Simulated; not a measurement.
# C₂H₃FOSe: an energy map over angle C2–C3–Se5 and dihedral C2–C3–Se5–H8

Aim: map the energy of C₂H₃FOSe, SMILES O=CC(F)[SeH] over two coordinates, and find its wells, ridges and stiffness.

The runs use an electronic-structure code; RKS PBE0-D4/def2-SVP.

## Step 1: The starting structure

SMILES `O=CC(F)[SeH]`, 8 atoms, charge 0, spin multiplicity 1.

Atoms are counted from 1 here; the program's logs count them from 0.

Bond lengths: O1–C2 1.211 Å, C2–C3 1.522 Å, C2–H6 1.134 Å, C3–F4 1.373 Å, C3–Se5 1.977 Å, C3–H7 1.111 Å, Se5–H8 1.488 Å. Angles: O1–C2–C3 124.3°, O1–C2–H6 123.2°, C3–C2–H6 112.4°, C2–C3–F4 110.2°, C2–C3–Se5 106.9°, C2–C3–H7 110.6°, F4–C3–Se5 112.2°, F4–C3–H7 111.4°, Se5–C3–H7 105.5°, C3–Se5–H8 92.5°.

Coordinates:

```xyz
8

O     0.3359    2.0157   -0.4072
C     0.0175    1.0185    0.2019
C     0.6091   -0.3622   -0.0430
F     0.8628   -0.9873    1.1533
Se   -0.6964   -1.3589   -1.1436
H    -0.7638    1.0151    1.0240
H     1.5273   -0.2895   -0.6640
H    -1.8003   -1.1086   -0.1774
```

This geometry comes from a loose relaxation at PBE in a small basis, which is not shown.

## Step 2: Geometry optimisation

input.yaml

```yaml
crystal:
  periodic: [false, false, false]
  atoms:
    - { symbol: O, position_ang: [0.335904, 2.015722, -0.40718] }
    - { symbol: C, position_ang: [0.01751, 1.018505, 0.201933] }
    - { symbol: C, position_ang: [0.609143, -0.362192, -0.042973] }
    - { symbol: F, position_ang: [0.862808, -0.987327, 1.153336] }
    - { symbol: Se, position_ang: [-0.696388, -1.358896, -1.143633] }
    - { symbol: H, position_ang: [-0.763836, 1.015117, 1.023953] }
    - { symbol: H, position_ang: [1.527297, -0.289473, -0.663982] }
    - { symbol: H, position_ang: [-1.800339, -1.108555, -0.177352] }
basis:
  gaussian: { orbitals: def2-SVP }
hamiltonian:
  xc: pbe0
  dispersion: d4
output:
  forces: true
relax:
  f_tol: 0.003
  max_steps: 120
```

Command:

```sh
$ dft run input.yaml --threads 1 --pin off --max-ram 2560MiB --backend cpu --events-out ev --progress --plain --runs-dir out
```

The log of the run, cut to the lines that bear on the results:

```text
Warning: RAYON_NUM_THREADS=1 ignored (pool sized by the plan → 1); use --threads N
[...]
Functional definition: PBE0
[...]
1105 factors; integrals over basis functions are off by at most 2.7e-4 eV
[...]
mean field -72207.26612224 eV, -2653.5680861496 hartree, gradient 1.3e-5 eV, S^2 0.000000; 0 other end points of the search recorded, 0 dependent functions left out
[...]
reference -72207.26614063 eV, -2653.5680868254 hartree; 33, 33 occupied and 70, 70 virtual orbitals, 1105 factors
relax step   1: F+E_penalty+E_count = -72207.40839822 eV  Δ(F+E_penalty+E_count) = +0.000e0 eV  max|allowed force component| = 1.121e0 eV/Å  Δτ_max = 0.0000 Å  (29 SCF iters, accepted)
[...]
relax step   3: F+E_penalty+E_count = -72207.43264879 eV  Δ(F+E_penalty+E_count) = +3.360e-3 eV  max|allowed force component| = 3.995e-1 eV/Å  Δτ_max = 0.0515 Å  (32 SCF iters, rejected (line search))
[...]
relax step   5: F+E_penalty+E_count = -72207.43895471 eV  Δ(F+E_penalty+E_count) = -1.390e-4 eV  max|allowed force component| = 3.181e-2 eV/Å  Δτ_max = 0.0097 Å  (34 SCF iters, accepted)
[...]
relax step   7: F+E_penalty+E_count = -72207.43925172 eV  Δ(F+E_penalty+E_count) = -1.346e-4 eV  max|allowed force component| = 1.527e-2 eV/Å  Δτ_max = 0.0059 Å  (26 SCF iters, accepted)
[...]
relax step   9: F+E_penalty+E_count = -72207.43943574 eV  Δ(F+E_penalty+E_count) = -1.918e-5 eV  max|allowed force component| = 4.048e-3 eV/Å  Δτ_max = 0.0054 Å  (27 SCF iters, accepted)
[...]
relax step  10: F+E_penalty+E_count = -72207.43943621 eV  Δ(F+E_penalty+E_count) = -4.745e-7 eV  max|allowed force component| = 4.078e-3 eV/Å  Δτ_max = 0.0018 Å  (24 SCF iters, accepted)
[...]
relax step  11: F+E_penalty+E_count = -72207.43943762 eV  Δ(F+E_penalty+E_count) = -1.409e-6 eV  max|allowed force component| = 1.927e-3 eV/Å  Δτ_max = 0.0004 Å  (21 SCF iters, accepted)
1105 factors; integrals over basis functions are off by at most 2.5e-4 eV
[...]
mean field -72207.29666631 eV, -2653.5692086235 hartree, gradient 1.8e-5 eV, S^2 0.000000; 1 other end points of the search recorded, 0 dependent functions left out
[...]
reference -72207.29668459 eV, -2653.5692092950 hartree; 33, 33 occupied and 70, 70 virtual orbitals, 1105 factors
Total energy: -72207.43945590 eV, -2653.5744560438 hartree
Atom 0 at     0.304356     1.990622    -0.431568 Å, force    -0.000023    -0.000076     0.000212 eV/Å
Atom 1 at     0.024227     1.019683     0.210245 Å, force     0.000998     0.000366    -0.001110 eV/Å
Atom 2 at     0.591379    -0.358675    -0.045626 Å, force    -0.001927     0.000227     0.001125 eV/Å
Atom 3 at     0.830653    -0.976629     1.141739 Å, force     0.000269    -0.000465    -0.000383 eV/Å
Atom 4 at    -0.678108    -1.358267    -1.143192 Å, force    -0.000851    -0.000768    -0.000024 eV/Å
Atom 5 at    -0.697613     1.041186     1.068950 Å, force     0.000037    -0.000221     0.000171 eV/Å
Atom 6 at     1.512247    -0.286775    -0.645898 Å, force     0.001066     0.000930     0.000176 eV/Å
Atom 7 at    -1.795041    -1.128245    -0.210546 Å, force     0.000431     0.000007    -0.000167 eV/Å
Dipole moment:    -0.151895    -0.230781     0.082443 e Å
```

Run time: 58 s. Hardware: 1 thread of Arm Neoverse V2, shared host; peak memory 0.24 GiB.

Relaxation path: (the energy doesn't fall at every step)

| step | energy from step 1 (eV) | largest force component (eV/Å) |
| --- | --- | --- |
| 1 | 0.0000 | 1.1209 |
| 2 | -0.0276 | 0.1361 |
| 3 | -0.0243 | 0.3995 |
| 4 | -0.0304 | 0.0505 |
| 5 | -0.0306 | 0.0318 |
| 6 | -0.0307 | 0.0302 |
| 7 | -0.0309 | 0.0153 |
| 8 | -0.0310 | 0.0064 |
| 9 | -0.0310 | 0.0040 |
| 10 | -0.0310 | 0.0041 |
| 11 | -0.0310 | 0.0019 |

Bonds that changed most:

| bond | before (Å) | after (Å) | change (Å) |
| --- | --- | --- | --- |
| C3–Se5 | 1.977 | 1.953 | -0.024 |
| Se5–H8 | 1.488 | 1.473 | -0.015 |
| O1–C2 | 1.211 | 1.197 | -0.014 |
| C3–F4 | 1.373 | 1.360 | -0.014 |
| C2–H6 | 1.134 | 1.122 | -0.012 |
| C2–C3 | 1.522 | 1.512 | -0.010 |
| C3–H7 | 1.111 | 1.102 | -0.009 |

## Step 3: The grid

- angle C2–C3–Se5: 9 values from 83.5 to 133.5 °
- dihedral C2–C3–Se5–H8: 9 values from −180 to 140 °, periodic

Nothing else is relaxed (all other coordinates rigid). Energies count from the relaxed molecule at the same level. Points are written as (first, second).

Of the runs on the grid, 3 are shown in the steps below; the others differ only in the two coordinates.

## Step 4: The run at (133.5°, 60°)

input.yaml

```yaml
crystal:
  periodic: [false, false, false]
  atoms:
    - { symbol: O, position_ang: [1.137811, 1.975491, 0.014483] }
    - { symbol: C, position_ang: [0.595125, 1.04039, 0.528485] }
    - { symbol: C, position_ang: [0.591379, -0.358675, -0.045626] }
    - { symbol: F, position_ang: [0.830653, -0.976629, 1.141739] }
    - { symbol: Se, position_ang: [-0.678108, -1.358267, -1.143192] }
    - { symbol: H, position_ang: [0.027805, 1.116773, 1.493473] }
    - { symbol: H, position_ang: [1.512247, -0.286775, -0.645898] }
    - { symbol: H, position_ang: [-0.612164, -0.389739, -2.251292] }
basis:
  gaussian: { orbitals: def2-SVP }
hamiltonian:
  xc: pbe0
  dispersion: d4
output:
  forces: true
```

Command:

```sh
$ dft run input.yaml --threads 1 --pin off --max-ram 2560MiB --backend cpu --events-out ev --progress --plain --runs-dir out
```

The log of the run, cut to the lines that bear on the results:

```text
Warning: RAYON_NUM_THREADS=1 ignored (pool sized by the plan → 1); use --threads N
[...]
[... 1 set-up line as earlier in the session ...]
[...]
1011 factors; integrals over basis functions are off by at most 1.2e-3 eV
[...]
mean field -72206.60156615 eV, -2653.5436641637 hartree, gradient 1.1e-5 eV, S^2 0.000000; 0 other end points of the search recorded, 0 dependent functions left out
[...]
reference -72206.60158455 eV, -2653.5436648399 hartree; 33, 33 occupied and 70, 70 virtual orbitals, 1011 factors
Total energy: -72206.73806145 eV, -2653.5486802734 hartree
Atom 0 at     1.137811     1.975491     0.014483 Å, force     0.203047    -0.131374     0.119629 eV/Å
Atom 1 at     0.595125     1.040390     0.528485 Å, force    -2.041751     1.330064    -0.845566 eV/Å
Atom 2 at     0.591379    -0.358675    -0.045626 Å, force     1.810135     0.941185     0.211729 eV/Å
Atom 3 at     0.830653    -0.976629     1.141739 Å, force     0.001394    -1.809332     0.169674 eV/Å
Atom 4 at    -0.678108    -1.358267    -1.143192 Å, force    -0.507190     0.337999     0.359038 eV/Å
Atom 5 at     0.027805     1.116773     1.493473 Å, force     0.261235    -0.015069     0.008258 eV/Å
Atom 6 at     1.512247    -0.286775    -0.645898 Å, force     0.186729    -0.633801    -0.080964 eV/Å
Atom 7 at    -0.612164    -0.389739    -2.251292 Å, force     0.086402    -0.019672     0.058201 eV/Å
Dipole moment:    -0.156866    -0.144782    -0.172310 e Å
```

Wall time 4 s (1 thread of Arm Neoverse V2, shared host); peak memory 0.21 GiB.

On the map this point reads 0.70 eV.

## Step 5: Grid point (108.5°, −60°)

input.yaml

```yaml
crystal:
  periodic: [false, false, false]
  atoms:
    - { symbol: O, position_ang: [0.303494, 1.990427, -0.432116] }
    - { symbol: C, position_ang: [0.023644, 1.019514, 0.209859] }
    - { symbol: C, position_ang: [0.591379, -0.358675, -0.045626] }
    - { symbol: F, position_ang: [0.830653, -0.976629, 1.141739] }
    - { symbol: Se, position_ang: [-0.678108, -1.358267, -1.143192] }
    - { symbol: H, position_ang: [-0.698342, 1.040917, 1.068444] }
    - { symbol: H, position_ang: [1.512247, -0.286775, -0.645898] }
    - { symbol: H, position_ang: [-1.755506, -1.251346, -0.144162] }
basis:
  gaussian: { orbitals: def2-SVP }
hamiltonian:
  xc: pbe0
  dispersion: d4
output:
  forces: true
```

Command:

```sh
$ dft run input.yaml --threads 1 --pin off --max-ram 2560MiB --backend cpu --events-out ev --progress --plain --runs-dir out
```

The log of the run, cut to the lines that bear on the results:

```text
Warning: RAYON_NUM_THREADS=1 ignored (pool sized by the plan → 1); use --threads N
[...]
[... 1 set-up line as earlier in the session ...]
[...]
1013 factors; integrals over basis functions are off by at most 1.4e-3 eV
[...]
mean field -72207.29485163 eV, -2653.5691419350 hartree, gradient 4.4e-5 eV, S^2 0.000000; 0 other end points of the search recorded, 0 dependent functions left out
[...]
reference -72207.29486984 eV, -2653.5691426043 hartree; 33, 33 occupied and 70, 70 virtual orbitals, 1013 factors
Total energy: -72207.43749758 eV, -2653.5743840772 hartree
Atom 0 at     0.303494     1.990427    -0.432116 Å, force     0.006126     0.003165    -0.012624 eV/Å
Atom 1 at     0.023644     1.019514     0.209859 Å, force    -0.011535    -0.015066     0.030943 eV/Å
Atom 2 at     0.591379    -0.358675    -0.045626 Å, force     0.015418     0.026415     0.026119 eV/Å
Atom 3 at     0.830653    -0.976629     1.141739 Å, force    -0.003664    -0.008040    -0.020623 eV/Å
Atom 4 at    -0.678108    -1.358267    -1.143192 Å, force    -0.009149    -0.047277    -0.004892 eV/Å
Atom 5 at    -0.698342     1.040917     1.068444 Å, force    -0.002284     0.001319    -0.003656 eV/Å
Atom 6 at     1.512247    -0.286775    -0.645898 Å, force    -0.001284     0.009046    -0.009153 eV/Å
Atom 7 at    -1.755506    -1.251346    -0.144162 Å, force     0.006372     0.030438    -0.006114 eV/Å
Dipole moment:    -0.148753    -0.244698     0.089725 e Å
```

Run time: 4.4 s. Hardware: 1 thread of Arm Neoverse V2, shared host; peak memory 0.21 GiB.

On the map this point reads 0.0020 eV.

## Step 6: Point (96.0°, −20°)

input.yaml

```yaml
crystal:
  periodic: [false, false, false]
  atoms:
    - { symbol: O, position_ang: [-0.071463, 1.853557, -0.691536] }
    - { symbol: C, position_ang: [-0.228335, 0.910024, 0.028364] }
    - { symbol: C, position_ang: [0.591379, -0.358675, -0.045626] }
    - { symbol: F, position_ang: [0.830653, -0.976629, 1.141739] }
    - { symbol: Se, position_ang: [-0.678108, -1.358267, -1.143192] }
    - { symbol: H, position_ang: [-1.010816, 0.876834, 0.8318] }
    - { symbol: H, position_ang: [1.512247, -0.286775, -0.645898] }
    - { symbol: H, position_ang: [-1.806242, -0.479947, -0.78802] }
basis:
  gaussian: { orbitals: def2-SVP }
hamiltonian:
  xc: pbe0
  dispersion: d4
output:
  forces: true
```

Command:

```sh
$ dft run input.yaml --threads 1 --pin off --max-ram 2560MiB --backend cpu --events-out ev --progress --plain --runs-dir out
```

The log of the run, cut to the lines that bear on the results:

```text
Warning: RAYON_NUM_THREADS=1 ignored (pool sized by the plan → 1); use --threads N
[...]
[... 1 set-up line as earlier in the session ...]
[...]
1012 factors; integrals over basis functions are off by at most 9.2e-4 eV
[...]
mean field -72207.04540058 eV, -2653.5599747782 hartree, gradient 3.6e-5 eV, S^2 0.000000; 0 other end points of the search recorded, 0 dependent functions left out
[...]
reference -72207.04541869 eV, -2653.5599754437 hartree; 33, 33 occupied and 70, 70 virtual orbitals, 1012 factors
Total energy: -72207.19243510 eV, -2653.5653781971 hartree
Atom 0 at    -0.071463     1.853557    -0.691536 Å, force    -0.006227     0.079370    -0.045218 eV/Å
Atom 1 at    -0.228335     0.910024     0.028364 Å, force     0.857591     0.550653     0.657139 eV/Å
Atom 2 at     0.591379    -0.358675    -0.045626 Å, force    -0.441477    -0.384159    -0.261605 eV/Å
Atom 3 at     0.830653    -0.976629     1.141739 Å, force    -0.156380     0.455513    -0.146379 eV/Å
Atom 4 at    -0.678108    -1.358267    -1.143192 Å, force    -0.127526    -0.714869    -0.419821 eV/Å
Atom 5 at    -1.010816     0.876834     0.831800 Å, force    -0.007335    -0.062128    -0.009689 eV/Å
Atom 6 at     1.512247    -0.286775    -0.645898 Å, force    -0.018630     0.261967     0.191907 eV/Å
Atom 7 at    -1.806242    -0.479947    -0.788020 Å, force    -0.100016    -0.186347     0.033667 eV/Å
Dipole moment:    -0.095301    -0.173998     0.073894 e Å
```

It took 4.3 s on 1 thread of Arm Neoverse V2, shared host; peak memory 0.21 GiB.

On the map this point reads 0.25 eV.

## Step 7: The map

81 points were computed. Energies in eV, from the relaxed molecule at the same level:

| dihedral C2–C3–Se5–H8 (°) ↓, angle C2–C3–Se5 (°) → | 83.5 | 89.8 | 96.0 | 102.3 | 108.5 | 114.8 | 121.0 | 127.3 | 133.5 |
| --- | --- | --- | --- | --- | --- | --- | --- | --- | --- |
| 140 | 0.79 | 0.46 | 0.25 | 0.13 | 0.09 | 0.12 | 0.22 | 0.39 | 0.63 |
| 100 | 0.71 | 0.41 | 0.23 | 0.13 | 0.10 | 0.14 | 0.24 | 0.41 | 0.65 |
| 60 | 0.75 | 0.43 | 0.24 | 0.14 | 0.12 | 0.16 | 0.28 | 0.46 | 0.70 |
| 20 | 1.07 | 0.61 | 0.34 | 0.20 | 0.16 | 0.19 | 0.29 | 0.47 | 0.71 |
| −20 | 0.94 | 0.50 | 0.25 | 0.11 | 0.06 | 0.10 | 0.20 | 0.37 | 0.60 |
| −60 | 0.72 | 0.37 | 0.15 | 0.04 | 0.00 | 0.04 | 0.14 | 0.31 | 0.54 |
| −100 | 0.69 | 0.40 | 0.22 | 0.12 | 0.10 | 0.14 | 0.25 | 0.43 | 0.68 |
| −140 | 0.73 | 0.45 | 0.28 | 0.18 | 0.17 | 0.22 | 0.33 | 0.52 | 0.77 |
| −180 | 0.77 | 0.45 | 0.25 | 0.14 | 0.11 | 0.15 | 0.26 | 0.44 | 0.69 |

The largest force on an atom (eV/Å) at each point:

| dihedral C2–C3–Se5–H8 (°) ↓, angle C2–C3–Se5 (°) → | 83.5 | 89.8 | 96.0 | 102.3 | 108.5 | 114.8 | 121.0 | 127.3 | 133.5 |
| --- | --- | --- | --- | --- | --- | --- | --- | --- | --- |
| 140 | 2.34 | 1.57 | 1.07 | 0.53 | 0.27 | 0.64 | 1.26 | 1.91 | 2.60 |
| 100 | 2.40 | 1.64 | 1.09 | 0.68 | 0.62 | 0.92 | 1.22 | 1.83 | 2.54 |
| 60 | 2.50 | 1.84 | 1.32 | 0.93 | 0.94 | 1.22 | 1.51 | 1.85 | 2.58 |
| 20 | 3.04 | 2.17 | 1.45 | 0.79 | 0.66 | 0.95 | 1.26 | 1.88 | 2.60 |
| −20 | 2.63 | 1.86 | 1.21 | 0.62 | 0.16 | 0.58 | 1.20 | 1.87 | 2.56 |
| −60 | 2.27 | 1.45 | 0.98 | 0.52 | 0.05 | 0.56 | 1.17 | 1.83 | 2.54 |
| −100 | 2.30 | 1.62 | 1.13 | 0.75 | 0.47 | 0.79 | 1.19 | 1.88 | 2.61 |
| −140 | 2.62 | 1.96 | 1.35 | 0.84 | 0.68 | 0.96 | 1.30 | 2.00 | 2.72 |
| −180 | 2.72 | 1.98 | 1.30 | 0.64 | 0.42 | 0.71 | 1.35 | 2.02 | 2.72 |

Energy (eV) at eleven even steps along the easiest path on the interpolated surface, from its minimum near (108.5°, −60°): 0.00, 0.02, 0.06, 0.12, 0.16, 0.15, 0.12, 0.10, 0.10, 0.09, 0.09.

## Step 8: Summary of results

```
                       quantity                                                                     value
                   lowest point                                                 (108.5°, −60°), 0.0020 eV
         highest computed point                                    (83.5°, 20°), 1.07 eV above the lowest
largest force on an atom (eV/Å)  0.05 at (108.5°, −60°) to 3.04 at (83.5°, 20°); 0.05 at the lowest point
        time for the whole task                                          9.9 min on 1 thread, shared host
```

What this shows: The lowest computed point is at (108.5°, −60°), 0.0020 eV from the relaxed molecule at the same level. A higher local minimum lies near (108.5°, 140°) (0.09 eV above the lowest at that grid point). The highest computed point, (83.5°, 20°), lies 1.07 eV above the lowest. On the interpolated surface the easiest way out of the lowest well to the well at (108.5°, 140°) passes a barrier of about 0.16 eV. Round the minimum the two coordinates are nearly uncoupled. Between some neighbouring points the energy changes steeply; a change of electronic state there was not ruled out.
